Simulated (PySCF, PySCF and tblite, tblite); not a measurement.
# C14H10F2O2S: conformers and averaged spectra

Aim: find the conformers of C14H10F2O2S (`Cc1ccc(-c2sc(-c3ccc(C)o3)c(F)c2F)o1`), weigh them, and average their properties.

Computed with tblite 0.8.0 (tight binding) and PySCF 2.14.0 (DFT, with response routines of our own); each step states its level. Atoms count from 0 throughout.

### 1 The molecule as given

29 atoms, charge 0, multiplicity 1; geometry from: MMFF94s geometry.

Bonds of the start (Å): C0–C1 1.46, C0–H19 1.09, C0–H20 1.10, C0–H21 1.10, C10–C11 1.37, C10–H25 1.08, C11–C12 1.47, C11–O13 1.35, C12–H26 1.09, C12–H27 1.10, C12–H28 1.10, C14–C16 1.40, C14–F15 1.35, C16–F17 1.35, C1–C2 1.38, C1–O18 1.36, C2–C3 1.40, C2–H22 1.08, C3–C4 1.38, C3–H23 1.10, C4–C5 1.43, C4–O18 1.38, C5–C16 1.38, C5–S6 1.73 and more.

### 2 GFN2-xTB relaxation, conformer 1

Job settings and geometry (Å):

```
{"job": {"xc": "GFN2-xTB", "basis": "xTB", "kind": "relax"}, "charge": 0, "multiplicity": 1}
C     -5.011700     1.850000    -1.399000
C     -4.406300     0.747100    -0.658600
C     -4.894900    -0.323200     0.067600
C     -3.781200    -1.025600     0.539600
C     -2.643900    -0.374600     0.115000
C     -1.265900    -0.699900     0.329200
S      0.004800     0.272500    -0.319500
C      1.241600    -0.720200     0.361700
C      2.633100    -0.430300     0.162800
C      3.738400    -1.111600     0.629700
C      4.887400    -0.422100     0.163000
C      4.420600     0.648600    -0.556700
C      5.076200     1.750300    -1.284500
O      3.069300     0.653700    -0.567400
C      0.669300    -1.757900     1.058600
F      1.377200    -2.710300     1.707100
C     -0.732900    -1.748800     1.045400
F     -1.474900    -2.687600     1.665600
O     -3.043000     0.720400    -0.621400
H     -4.708100     1.826000    -2.441900
H     -4.721400     2.822200    -0.970700
H     -6.113300     1.794200    -1.359200
H     -5.942500    -0.544500     0.230100
H     -3.805900    -1.937200     1.151000
H      3.732000    -2.003100     1.232300
H      5.916900    -0.675900     0.345100
H      4.792000     2.721900    -0.876900
H      4.794700     1.727700    -2.346800
H      6.172300     1.666000    -1.236200
```

Command:

```console
OMP_NUM_THREADS=1 python ens_run.py task.json out
```

The driver reads the study from task.json and runs its stages one after another.

Log:

```text
step      E/eV     max force
  0   -1521.49530    1.651
  1   -1521.57947    0.668
  2   -1521.59760    0.268
  3   -1521.60902    0.271
  4   -1521.61576    0.195
  5   -1521.62073    0.148
  6   -1521.62492    0.154
  7   -1521.62902    0.206
  8   -1521.63215    0.141
  9   -1521.63386    0.080
 10   -1521.63465    0.062
 11   -1521.63515    0.070
 12   -1521.63562    0.051
 13   -1521.63606    0.044
 14   -1521.63639    0.035
 15   -1521.63639    0.035
 16   -1521.63651    0.023
 17   -1521.63667    0.028
 18   -1521.63673    0.027
 19   -1521.63691    0.027
 20   -1521.63705    0.029
 21   -1521.63717    0.024
 22   -1521.63726    0.017
 23   -1521.63734    0.019
 24   -1521.63742    0.020
 25   -1521.63749    0.016
 26   -1521.63756    0.014
 27   -1521.63762    0.015
 28   -1521.63769    0.017
 29   -1521.63778    0.022
 30   -1521.63788    0.025
 31   -1521.63801    0.027
 32   -1521.63815    0.029
 33   -1521.63828    0.030
 34   -1521.63841    0.028
 35   -1521.63857    0.028
 36   -1521.63877    0.030
 37   -1521.63902    0.031
 38   -1521.63927    0.038
 39   -1521.63953    0.039
 40   -1521.63984    0.049
 41   -1521.64024    0.042
 42   -1521.64063    0.037
 43   -1521.64091    0.029
 44   -1521.64111    0.036
 45   -1521.64129    0.039
 46   -1521.64147    0.033
 47   -1521.64162    0.022
 48   -1521.64173    0.019
 49   -1521.64182    0.021
 50   -1521.64192    0.019
 51   -1521.64200    0.017
 52   -1521.64207    0.017
 53   -1521.64214    0.020
 54   -1521.64221    0.022
 55   -1521.64228    0.017
 56   -1521.64233    0.012
 57   -1521.64235    0.011
 58   -1521.64237    0.009
 59   -1521.64239    0.006
 60   -1521.64240    0.004
 61   -1521.64240    0.003
```

Gain 0.147 eV; displacement 0.10 Å root mean square.

### 3 GFN2-xTB relaxation, conformer 2

Job settings and geometry (Å):

```
{"job": {"xc": "GFN2-xTB", "basis": "xTB", "kind": "relax"}, "charge": 0, "multiplicity": 1}
C     -6.047300    -0.184300     0.190200
C     -4.720200     0.235400     0.639700
C     -4.256300     1.044700     1.661900
C     -2.852400     1.040000     1.565800
C     -2.504700     0.203100     0.523500
C     -1.211100    -0.151700     0.006300
S      0.253600     0.448600     0.690200
C      1.243700    -0.404600    -0.423000
C      2.676500    -0.324100    -0.380100
C      3.608400    -0.934600    -1.191100
C      4.891100    -0.532700    -0.748400
C      4.673000     0.305100     0.321700
C      5.563100     1.060500     1.235100
O      3.346900     0.438900     0.543400
C      0.447600    -1.119100    -1.294400
F      0.931000    -1.894400    -2.273100
C     -0.925400    -0.979000    -1.047400
F     -1.863500    -1.606200    -1.786900
O     -3.662500    -0.276500    -0.035400
H     -6.159900    -1.266800     0.261600
H     -6.218500     0.128100    -0.843900
H     -6.839600     0.279300     0.805000
H     -4.871400     1.596600     2.379700
H     -2.171600     1.560100     2.215600
H      3.400900    -1.593000    -2.018800
H      5.844700    -0.819300    -1.146000
H      5.367800     2.136500     1.158500
H      6.618500     0.894300     0.972100
H      5.417800     0.743300     2.259900
```

Log:

```text
step      E/eV     max force
  0   -1521.47814    1.461
  1   -1521.55098    0.545
  2   -1521.56745    0.304
  3   -1521.57778    0.156
  4   -1521.58181    0.134
  5   -1521.58558    0.141
  6   -1521.58912    0.149
  7   -1521.59290    0.163
  8   -1521.59584    0.100
  9   -1521.59769    0.074
 10   -1521.59873    0.059
 11   -1521.59943    0.067
 12   -1521.59999    0.056
 13   -1521.60042    0.035
 14   -1521.60042    0.035
 15   -1521.60060    0.029
 16   -1521.60084    0.032
 17   -1521.60092    0.030
 18   -1521.60112    0.027
 19   -1521.60127    0.030
 20   -1521.60137    0.023
 21   -1521.60146    0.020
 22   -1521.60155    0.018
 23   -1521.60163    0.021
 24   -1521.60171    0.017
 25   -1521.60179    0.018
 26   -1521.60188    0.021
 27   -1521.60200    0.023
 28   -1521.60209    0.020
 29   -1521.60217    0.017
 30   -1521.60225    0.021
 31   -1521.60235    0.021
 32   -1521.60245    0.022
 33   -1521.60255    0.024
 34   -1521.60265    0.020
 35   -1521.60277    0.025
 36   -1521.60290    0.029
 37   -1521.60300    0.027
 38   -1521.60306    0.022
 39   -1521.60311    0.019
 40   -1521.60317    0.016
 41   -1521.60322    0.016
 42   -1521.60327    0.017
 43   -1521.60331    0.017
 44   -1521.60335    0.013
 45   -1521.60338    0.010
 46   -1521.60341    0.009
 47   -1521.60343    0.015
 48   -1521.60346    0.014
 49   -1521.60348    0.011
 50   -1521.60351    0.011
 51   -1521.60354    0.013
 52   -1521.60356    0.015
 53   -1521.60359    0.014
 54   -1521.60362    0.014
 55   -1521.60365    0.016
 56   -1521.60370    0.026
 57   -1521.60375    0.028
 58   -1521.60379    0.019
 59   -1521.60382    0.011
 60   -1521.60384    0.011
 61   -1521.60387    0.014
 62   -1521.60392    0.020
 63   -1521.60399    0.019
 64   -1521.60406    0.018
 65   -1521.60412    0.017
 66   -1521.60417    0.017
 67   -1521.60421    0.018
 68   -1521.60427    0.015
 69   -1521.60431    0.013
 70   -1521.60435    0.012
 71   -1521.60437    0.009
 72   -1521.60439    0.006
 73   -1521.60439    0.006
 74   -1521.60440    0.005
 75   -1521.60440    0.005
 76   -1521.60441    0.004
```

The energy fell by 0.126 eV, and the atoms moved 0.07 Å (root mean square).

### 4 GFN2-xTB relaxation, conformer 3

Job settings and geometry (Å):

```
{"job": {"xc": "GFN2-xTB", "basis": "xTB", "kind": "relax"}, "charge": 0, "multiplicity": 1}
C     -6.035700     0.655500    -0.499400
C     -4.837900    -0.144400    -0.266400
C     -4.609800    -1.463300     0.100300
C     -3.214300    -1.613000     0.162600
C     -2.635300    -0.400300    -0.133700
C     -1.252900    -0.023700    -0.212700
S      0.030100    -1.123800     0.108500
C      1.252400     0.057400    -0.170300
C      2.655100    -0.241400    -0.064600
C      3.289100    -1.424200     0.268300
C      4.685000    -1.178900     0.227900
C      4.828400     0.141300    -0.117200
C      5.993600     1.025300    -0.316800
O      3.615800     0.714000    -0.300600
C      0.666300     1.264900    -0.505700
F      1.362400     2.369900    -0.776000
C     -0.735100     1.216900    -0.524500
F     -1.490800     2.276600    -0.829000
O     -3.645300     0.497700    -0.395400
H     -6.080100     1.506000     0.200500
H     -6.953000     0.066000    -0.355100
H     -6.048000     1.050400    -1.519800
H     -5.372600    -2.199100     0.291500
H     -2.692000    -2.536300     0.424100
H      2.815700    -2.357800     0.506500
H      5.476600    -1.878400     0.439600
H      6.936000     0.485000    -0.160900
H      5.968000     1.871400     0.369900
H      6.008300     1.414500    -1.351000
```

Log:

```text
step      E/eV     max force
  0   -1521.43905    1.658
  1   -1521.51896    0.889
  2   -1521.53605    0.262
  3   -1521.54267    0.185
  4   -1521.54707    0.139
  5   -1521.54979    0.122
  6   -1521.55283    0.129
  7   -1521.55649    0.183
  8   -1521.55986    0.150
  9   -1521.56210    0.078
 10   -1521.56333    0.057
 11   -1521.56401    0.064
 12   -1521.56445    0.046
 13   -1521.56477    0.031
 14   -1521.56477    0.031
 15   -1521.56489    0.026
 16   -1521.56507    0.023
 17   -1521.56511    0.021
 18   -1521.56522    0.019
 19   -1521.56528    0.016
 20   -1521.56531    0.011
 21   -1521.56533    0.011
 22   -1521.56535    0.010
 23   -1521.56537    0.009
 24   -1521.56540    0.012
 25   -1521.56543    0.013
 26   -1521.56547    0.014
 27   -1521.56551    0.012
 28   -1521.56553    0.007
 29   -1521.56554    0.006
 30   -1521.56555    0.009
 31   -1521.56556    0.009
 32   -1521.56558    0.007
 33   -1521.56558    0.006
 34   -1521.56559    0.005
 35   -1521.56560    0.005
 36   -1521.56561    0.006
 37   -1521.56562    0.007
 38   -1521.56562    0.005
 39   -1521.56563    0.005
 40   -1521.56564    0.006
 41   -1521.56564    0.006
 42   -1521.56565    0.006
 43   -1521.56566    0.007
 44   -1521.56566    0.007
 45   -1521.56568    0.008
 46   -1521.56569    0.009
 47   -1521.56571    0.011
 48   -1521.56573    0.012
 49   -1521.56576    0.010
 50   -1521.56578    0.008
 51   -1521.56579    0.009
 52   -1521.56581    0.009
 53   -1521.56584    0.010
 54   -1521.56587    0.011
 55   -1521.56589    0.010
 56   -1521.56591    0.008
 57   -1521.56592    0.008
 58   -1521.56593    0.005
 59   -1521.56594    0.003
```

Gain 0.127 eV; displacement 0.04 Å root mean square.

### 5 Shieldings, conformer 1: B97-2/6-31G*

Job settings and geometry (Å):

```
{"job": {"xc": "B97-2", "basis": "6-31G*", "kind": "nmr", "pop": true}, "charge": 0, "multiplicity": 1}
C     -4.888687     1.884065    -1.416517
C     -4.289004     0.758715    -0.655958
C     -4.857335    -0.274997     0.035245
C     -3.797111    -1.043202     0.558905
C     -2.640858    -0.421536     0.148386
C     -1.267134    -0.740157     0.367381
S      0.003955     0.243207    -0.290653
C      1.239742    -0.769426     0.389860
C      2.624122    -0.480320     0.198917
C      3.758494    -1.123079     0.637036
C      4.845002    -0.375442     0.138039
C      4.312597     0.667681    -0.567485
C      4.950675     1.780786    -1.314668
O      2.965986     0.608251    -0.533340
C      0.670436    -1.810159     1.087040
F      1.385885    -2.752715     1.719001
C     -0.734884    -1.793481     1.074895
F     -1.483380    -2.718322     1.694670
O     -2.944899     0.674161    -0.589944
H     -4.563032     1.854598    -2.455628
H     -4.571808     2.837462    -0.995407
H     -5.971519     1.817835    -1.378354
H     -5.904255    -0.464601     0.154745
H     -3.867378    -1.929354     1.154339
H      3.798057    -2.009713     1.234546
H      5.885033    -0.583756     0.283635
H      4.643755     2.740166    -0.899837
H      4.646717     1.758031    -2.360499
H      6.030919     1.693254    -1.253408
```

Log:

```text
coarse grid: 27376 points
cycle   1  E = -1287.4724849131  dE =  4.063e+00  |g| = 9.107e-01  |ddm| = 6.114e+00
cycle   2  E = -1287.2929638825  dE =  1.795e-01  |g| = 1.330e+00  |ddm| = 1.953e+00
cycle   3  E = -1287.6316654523  dE = -3.387e-01  |g| = 1.910e-01  |ddm| = 1.352e+00
cycle   4  E = -1287.6396542495  dE = -7.989e-03  |g| = 7.243e-02  |ddm| = 2.963e-01
cycle   5  E = -1287.6409021648  dE = -1.248e-03  |g| = 2.409e-02  |ddm| = 1.041e-01
cycle   6  E = -1287.6410458350  dE = -1.437e-04  |g| = 7.438e-03  |ddm| = 3.275e-02
cycle   7  E = -1287.6410583248  dE = -1.249e-05  |g| = 2.444e-03  |ddm| = 9.027e-03
cycle   8  E = -1287.6410594865  dE = -1.162e-06  |g| = 7.098e-04  |ddm| = 2.502e-03
final grid: 268008 points
cycle   9  E = -1287.4895387517  dE = -8.208e-05  |g| = 8.415e-03  |ddm| = 4.461e-02
cycle  10  E = -1287.4895099629  dE =  2.879e-05  |g| = 1.458e-02  |ddm| = 1.823e-02
cycle  11  E = -1287.4895521447  dE = -4.218e-05  |g| = 1.667e-03  |ddm| = 1.312e-02
cycle  12  E = -1287.4895528682  dE = -7.235e-07  |g| = 3.535e-04  |ddm| = 2.107e-03
cycle  13  E = -1287.4895528941  dE = -2.588e-08  |g| = 1.338e-04  |ddm| = 4.114e-04
cycle  14  E = -1287.4895528978  dE = -3.725e-09  |g| = 4.775e-05  |ddm| = 1.709e-04
cycle  15  E = -1287.4895528984  dE = -6.098e-10  |g| = 1.491e-05  |ddm| = 7.719e-05
converged SCF energy = -1287.4895528984

GIAO shielding tensors (ppm)
atom      isotropic    diamagn.    paramagn.     s11        s22        s33       span
  0 C      179.645     250.393     -70.748    170.539    171.531    196.864     26.324
  1 C       54.120     248.346    -194.226    -10.827     62.456    110.729    121.556
  2 C       89.585     264.659    -175.074     20.109     88.456    160.191    140.082
  3 C       90.160     267.651    -177.491     27.960     75.349    167.173    139.213
  4 C       58.267     245.693    -187.426      1.699     61.180    111.921    110.223
  5 C       86.528     275.730    -189.202     39.611     65.518    154.455    114.844
  6 S      466.221    1067.562    -601.341    332.347    525.974    540.341    207.994
  7 C       86.534     275.730    -189.196     39.617     65.541    154.444    114.827
  8 C       58.273     245.706    -187.433      1.697     61.191    111.932    110.234
  9 C       90.174     267.655    -177.481     27.982     75.363    167.176    139.194
 10 C       89.594     264.663    -175.069     20.131     88.453    160.199    140.068
 11 C       54.126     248.357    -194.231    -10.810     62.454    110.735    121.545
 12 C      179.648     250.403     -70.756    170.541    171.535    196.867     26.325
 13 O       82.132     405.030    -322.898    -16.185     22.664    239.918    256.104
 14 C       61.176     255.918    -194.742     31.246     59.759     92.524     61.279
 15 F      332.994     472.665    -139.672    242.821    321.868    434.293    191.472
 16 C       61.171     255.929    -194.758     31.237     59.757     92.519     61.282
 17 F      332.980     472.666    -139.687    242.827    321.857    434.255    191.428
 18 O       82.143     405.025    -322.882    -16.219     22.686    239.962    256.181
 19 H       30.152      29.573       0.579     25.722     28.926     35.809     10.087
 20 H       30.153      29.812       0.342     25.724     28.924     35.812     10.088
 21 H       30.402      24.831       5.571     25.498     29.852     35.856     10.358
 22 H       26.478      26.798      -0.320     23.721     27.392     28.320      4.599
 23 H       25.947      33.856      -7.909     21.689     26.344     29.810      8.121
 24 H       25.949      33.858      -7.909     21.693     26.347     29.807      8.115
 25 H       26.478      26.804      -0.326     23.721     27.393     28.319      4.598
 26 H       30.153      29.828       0.325     25.725     28.921     35.812     10.087
 27 H       30.153      29.568       0.585     25.721     28.931     35.808     10.087
 28 H       30.403      24.839       5.563     25.499     29.851     35.858     10.359
```

It took 4.3 min on 1 thread of Intel Xeon Platinum 8259CL at 2.50GHz, shared host; peak memory 1.7 GiB.

This run: HOMO -4.84 eV, LUMO -1.32 eV; dipole 2.03 D.

### 6 Single-point energy, conformer 1: PBE0/def2-SVP

Changed since step 5:

```diff
@@ -1,2 +1,2 @@
-{"job": {"xc": "B97-2", "basis": "6-31G*", "kind": "nmr", "pop": true}, "charge": 0, "multiplicity": 1}
+{"job": {"xc": "PBE0", "basis": "def2-SVP", "kind": "sp"}, "charge": 0, "multiplicity": 1}
 C     -4.888687     1.884065    -1.416517
```

Log:

```text
coarse grid: 27376 points
cycle   1  E = -1285.5857258408  dE =  4.021e+00  |g| = 8.498e-01  |ddm| = 6.964e+00
cycle   2  E = -1285.4469564530  dE =  1.388e-01  |g| = 1.200e+00  |ddm| = 2.117e+00
cycle   3  E = -1285.7284499731  dE = -2.815e-01  |g| = 1.627e-01  |ddm| = 1.413e+00
cycle   4  E = -1285.7337392919  dE = -5.289e-03  |g| = 7.154e-02  |ddm| = 3.004e-01
cycle   5  E = -1285.7349632510  dE = -1.224e-03  |g| = 2.001e-02  |ddm| = 1.114e-01
cycle   6  E = -1285.7350569641  dE = -9.371e-05  |g| = 7.249e-03  |ddm| = 3.157e-02
cycle   7  E = -1285.7350694440  dE = -1.248e-05  |g| = 2.051e-03  |ddm| = 9.444e-03
cycle   8  E = -1285.7350702798  dE = -8.358e-07  |g| = 5.866e-04  |ddm| = 2.406e-03
final grid: 268008 points
cycle   9  E = -1285.9088902661  dE = -3.993e-05  |g| = 1.631e-02  |ddm| = 5.732e-02
cycle  10  E = -1285.9087990592  dE =  9.121e-05  |g| = 2.671e-02  |ddm| = 4.111e-02
cycle  11  E = -1285.9089451398  dE = -1.461e-04  |g| = 3.264e-03  |ddm| = 2.864e-02
cycle  12  E = -1285.9089478560  dE = -2.716e-06  |g| = 5.498e-04  |ddm| = 4.669e-03
cycle  13  E = -1285.9089479184  dE = -6.246e-08  |g| = 1.639e-04  |ddm| = 7.511e-04
cycle  14  E = -1285.9089479248  dE = -6.386e-09  |g| = 4.138e-05  |ddm| = 2.680e-04
cycle  15  E = -1285.9089479253  dE = -4.761e-10  |g| = 1.439e-05  |ddm| = 9.114e-05
converged SCF energy = -1285.9089479253
```

Wall time 2 min (1 thread of Intel Xeon Platinum 8259CL at 2.50GHz, shared host); peak memory 1.5 GiB.

This run: HOMO -5.29 eV, LUMO -1.51 eV; dipole 2.40 D.

(Continued in part 2 of 4.)
